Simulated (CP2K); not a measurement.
# PBE/DZVP-MOLOPT-SR-GTH (core potential) run of HfF4 (SMILES F[Hf](F)(F)F)

Aim: the vertical singlet–triplet gap of HfF4 at PBE/DZVP-MOLOPT-SR-GTH (core potential), from 2 runs. 

The results are computed with CP2K 2026.2.

3 further runs of the same task are left out: 2 that didn't finish, 1 set aside as unsound or not needed.

## 1. The molecule

The species is HfF4 (5 atoms), meant as a singlet with charge 0. SMILES: `F[Hf](F)(F)F`. The shape is that of a PBE0-D4/def2-TZVP optimisation.

Bond lengths: F1–Hf2 1.897 Å, Hf2–F3 1.897 Å, Hf2–F4 1.897 Å, Hf2–F5 1.897 Å. Angles: F1–Hf2–F3 109.5°, F1–Hf2–F4 109.5°, F1–Hf2–F5 109.5°, F3–Hf2–F4 109.5°, F3–Hf2–F5 109.5°, F4–Hf2–F5 109.5°.

## 2. A single-point energy at PBE/DZVP-MOLOPT-SR-GTH (core potential)

The input, qs.inp:

```
&GLOBAL
   PROJECT qs
   RUN_TYPE ENERGY
   PRINT_LEVEL MEDIUM
&END

&FORCE_EVAL
   METHOD QS
   &DFT
      BASIS_SET_FILE_NAME BASIS_MOLOPT
      POTENTIAL_FILE_NAME GTH_POTENTIALS
      ! Quickstep
      &QS
         METHOD GPW
         EPS_DEFAULT 1.0E-10
      &END
      &MGRID
         CUTOFF 400
         REL_CUTOFF 50
         NGRIDS 4
      &END
      &POISSON
         PERIODIC NONE
         POISSON_SOLVER MULTIPOLE
      &END
      &SCF
         SCF_GUESS ATOMIC
         EPS_SCF 1.0E-06
         MAX_SCF 40
         &OT
            MINIMIZER DIIS
            PRECONDITIONER FULL_SINGLE_INVERSE
         &END
         &OUTER_SCF
            EPS_SCF 1.0E-06
            MAX_SCF 8
         &END
      &END
      &XC
         &XC_FUNCTIONAL PBE
         &END
      &END
      ! extra output
      &PRINT
         &MOMENTS
            PERIODIC F
            REFERENCE COM
            MAX_MOMENT 1
         &END
         &MO_CUBES
            NLUMO 1
            NHOMO -1
            WRITE_CUBE F
         &END
         &HIRSHFELD OFF
         &END
      &END
   &END
   ! atoms, cell and kinds
   &SUBSYS
      ! box in angstrom
      &CELL
         ABC 9.7 9.8 10
         PERIODIC NONE
      &END
      &COORD
         F     -0.908700    -0.112040     1.661430
         Hf     0.000000     0.000000     0.000000
         F      1.622880    -0.977200     0.099740
         F     -1.093180    -0.727680    -1.368970
         F      0.379000     1.816910    -0.392190
      &END
      &TOPOLOGY
         &CENTER_COORDINATES
         &END
      &END
      &KIND F
         BASIS_SET DZVP-MOLOPT-SR-GTH-q7
         POTENTIAL GTH-PBE-q7
      &END
      &KIND Hf
         BASIS_SET DZVP-MOLOPT-SR-GTH-q12
         POTENTIAL GTH-PBE-q12
      &END
   &END
&END
```

The run is started by

```sh
$ OMP_NUM_THREADS=1 cp2k.psmp qs.inp > qs.out
```

Output:

```text
CP2K| version string:                                       CP2K version 2026.2
[...]
 GLOBAL| Method name                                                        CP2K
[...]
 GLOBAL| Run type                                                         ENERGY
[...]
 DFT| Spin restricted Kohn-Sham (RKS) calculation                            RKS
 DFT| Multiplicity                                                             1
[...]
 DFT| Charge                                                                   0
[...]
 FUNCTIONAL| PBE:
 QS| Method:                                                                 GPW
[...]
 QS| Density cutoff [a.u.]:                                                200.0
[...]
 QS| Relative density cutoff [a.u.]:                                        25.0
[...]
                             - Atoms:                                          5
[...]
                             - Spherical basis functions:                     78
[...]
 Number of electrons:                                                         40
[...]
     1 OT DIIS     0.80E-01    1.9     0.16170562      -143.6845356597 -1.44E+02
[...]
     5 OT DIIS     0.80E-01    2.0     0.00000031      -146.5145218519 -2.21E-10
  *** SCF run converged in     5 steps ***
[...]
  Overlap energy of the core charge distribution:               0.00000021381367
  Self energy of the core charge distribution:               -329.78839163130579
  Core Hamiltonian energy:                                     87.85896939655008
  Hartree energy:                                             120.15450810021832
  Exchange-correlation energy:                                -24.73960793113183
  Total energy:                                              -146.51452185185551
[...]
                     Mulliken Population Analysis
 #  Atom  Element  Kind  Atomic population                           Net charge
       1     F        1          7.484543                             -0.484543
       2     Hf       2         10.061834                              1.938166
       3     F        1          7.484636                             -0.484636
       4     F        1          7.484784                             -0.484784
       5     F        1          7.484203                             -0.484203
 # Total charge                             40.000000                 -0.000000
[...]
  Dipole moment [Debye]
    X=  0.9559078E-03 Y=  0.2207583E-02 Z=  0.2213910E-02  Total=      0.0032693
[...]
 HOMO - LUMO gap [eV] :    8.232407
 ENERGY| Total FORCE_EVAL ( QS ) energy [hartree]           -146.514521851855505
[...]
```

Run time: 93 s. Hardware: 1 thread of Intel Xeon at 2.70GHz, shared host; peak memory 0.8 GiB.

## 3. The triplet at the same level

The input, run.inp:

```
&GLOBAL
  PROJECT_NAME run
  RUN_TYPE ENERGY
  PRINT_LEVEL MEDIUM
&END

&FORCE_EVAL
  METHOD Quickstep
  &DFT
    BASIS_SET_FILE_NAME BASIS_MOLOPT
    POTENTIAL_FILE_NAME GTH_POTENTIALS
    CHARGE 0
    MULTIPLICITY 3
    UKS T
    ! Quickstep
    &QS
      METHOD GPW
      EPS_DEFAULT 1.0E-10
    &END
    &MGRID
      CUTOFF 400
      REL_CUTOFF 50
      NGRIDS 4
    &END
    ! isolated system
    &POISSON
      PERIODIC NONE
      POISSON_SOLVER MULTIPOLE
    &END
    ! SCF settings
    &SCF
      SCF_GUESS ATOMIC
      EPS_SCF 1.0E-06
      MAX_SCF 40
      &OT ON
        MINIMIZER DIIS
        PRECONDITIONER FULL_ALL
      &END
      &OUTER_SCF
        EPS_SCF 1.0E-06
        MAX_SCF 8
      &END
    &END
    &XC
      &XC_FUNCTIONAL PBE
      &END
    &END
    &PRINT
      &MOMENTS
        PERIODIC F
        REFERENCE COM
        MAX_MOMENT 1
      &END
      &MO_CUBES
        NLUMO 3
        NHOMO -1
        WRITE_CUBE F
      &END
      &HIRSHFELD OFF
      &END
    &END
  &END
  ! atoms, cell and kinds
  &SUBSYS
    ! box in angstrom
    &CELL
      ABC [angstrom] 9.7 9.8 10
      PERIODIC NONE
    &END
    &COORD
      F     -0.908700    -0.112040     1.661430
      Hf     0.000000     0.000000     0.000000
      F      1.622880    -0.977200     0.099740
      F     -1.093180    -0.727680    -1.368970
      F      0.379000     1.816910    -0.392190
    &END
    &TOPOLOGY
      &CENTER_COORDINATES
      &END
    &END
    &KIND F
      BASIS_SET DZVP-MOLOPT-SR-GTH-q7
      POTENTIAL GTH-PBE-q7
    &END
    &KIND Hf
      BASIS_SET DZVP-MOLOPT-SR-GTH-q12
      POTENTIAL GTH-PBE-q12
    &END
  &END
&END
```

The run is started by

```sh
$ OMP_NUM_THREADS=1 cp2k.psmp -i run.inp -o run.out
```

Output:

```text
CP2K| version string:                                       CP2K version 2026.2
[...]
 GLOBAL| Method name                                                        CP2K
[...]
 GLOBAL| Run type                                                         ENERGY
[...]
 DFT| Spin unrestricted (spin-polarized) Kohn-Sham calculation               UKS
 DFT| Multiplicity                                                             3
[...]
 DFT| Charge                                                                   0
[...]
 FUNCTIONAL| PBE:
 QS| Method:                                                                 GPW
[...]
 QS| Density cutoff [a.u.]:                                                200.0
[...]
 QS| Relative density cutoff [a.u.]:                                        25.0
[...]
                             - Atoms:                                          5
[...]
                             - Spherical basis functions:                     78
[...]
 Number of electrons:                                                         21
[...]
     1 OT DIIS     0.15E+00    3.1     0.07585854      -143.4719209104 -1.43E+02
[...]
     9 OT DIIS     0.15E+00   10.8     0.00000076      -146.2050581837 -9.24E-08
  *** SCF run converged in     9 steps ***
[...]
  Overlap energy of the core charge distribution:               0.00000021381367
  Self energy of the core charge distribution:               -329.78839163130579
  Core Hamiltonian energy:                                     88.54703884576472
  Hartree energy:                                             119.83519117740285
  Exchange-correlation energy:                                -24.79889678936211
  Total energy:                                              -146.20505818368665
[...]
                     Mulliken Population Analysis
 #  Atom  Element  Kind  Atomic population (alpha,beta) Net charge  Spin moment
       1     F        1         3.831942     3.558538    -0.390480     0.273403
       2     Hf       2         5.672095     4.765905     1.562000     0.906190
       3     F        1         3.831977     3.558890    -0.390867     0.273086
       4     F        1         3.832018     3.558765    -0.390783     0.273253
       5     F        1         3.831969     3.557901    -0.389870     0.274068
 # Total charge and spin       21.000000    19.000000     0.000000     2.000000
[...]
  Dipole moment [Debye]
    X=  0.1055734E-02 Y=  0.5235545E-02 Z=  0.4033782E-02  Total=      0.0066930
[...]
 HOMO - LUMO gap [eV] :    0.115045
 ENERGY| Total FORCE_EVAL ( QS ) energy [hartree]           -146.205058183686646
[...]
```

It took 14 min on 1 thread of Intel Xeon at 2.70GHz, shared host; peak memory 1 GiB.

## 4. Outcome

Level: PBE/DZVP-MOLOPT-SR-GTH (core potential).

```
                                        quantity          value
                           singlet: total energy  -146.51452 Eh
                          singlet: dipole moment         0.00 D
                            singlet: HOMO energy      -10.24 eV
                            singlet: LUMO energy       -2.01 eV
                          singlet: HOMO–LUMO gap        8.23 eV
                           triplet: total energy  -146.20506 Eh
                          triplet: dipole moment         0.01 D
     triplet: HOMO energy (highest over α and β)       -1.15 eV
                                   triplet: ⟨S²⟩          2.003
vertical energy of the triplet above the singlet       8.421 eV
```

**Reading.** At this shape the triplet lies 8.42 eV (812 kJ/mol) above the singlet.
